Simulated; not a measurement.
ZrB: the effect of functional

Crystal: ZrB.

```
Zr B
1.0
     0.00000    2.30940    2.30940
     2.30940    0.00000    2.30940
     2.30940    2.30940    0.00000
Zr B
1 1
Direct
  0.00000 0.00000 0.00000
  0.50000 0.50000 0.50000
```

The cell isn't the ideal one: volume scaled by 0.98.

Alike in all runs:

| Quantity | Value |
| --- | --- |
| Program | unnamed code |
| Task | single point |
| Potentials or basis | built-in PAW |
| k mesh | 10 × 10 × 10 |
| Occupations | fermi-dirac, width 0.05 eV |
| Spin | no spin polarisation |

| functional | cutoff | pressure (GPa) |
| --- | --- | --- |
| LDA | 420 eV (not typed: the program's choice for these potentials) | 30.7 |
| PBEsol | 420 eV (not typed: the program's choice for these potentials) | 34.9 |
| r2SCAN | 500 eV (not typed: the program's choice for these potentials) | ? |

Task: What does the run with functional r2SCAN give?

Result: Pressure 42.5 GPa.

Caveats: the PAW data sets come from PBE, with cores solved anew for the run's functional, which leaves a small shift of forces and pressure.

Runs at the PBE level aren't shown here.

Wall times with 2 atoms in the input: LDA single point, 0.65 s; PBEsol single point, 0.72 s; r2SCAN single point, 1.6 s. They ran on 2 threads of Arm Neoverse V1. The times give a sense of scale, and aren't a controlled comparison. The hosts were shared, and the program was a development build.
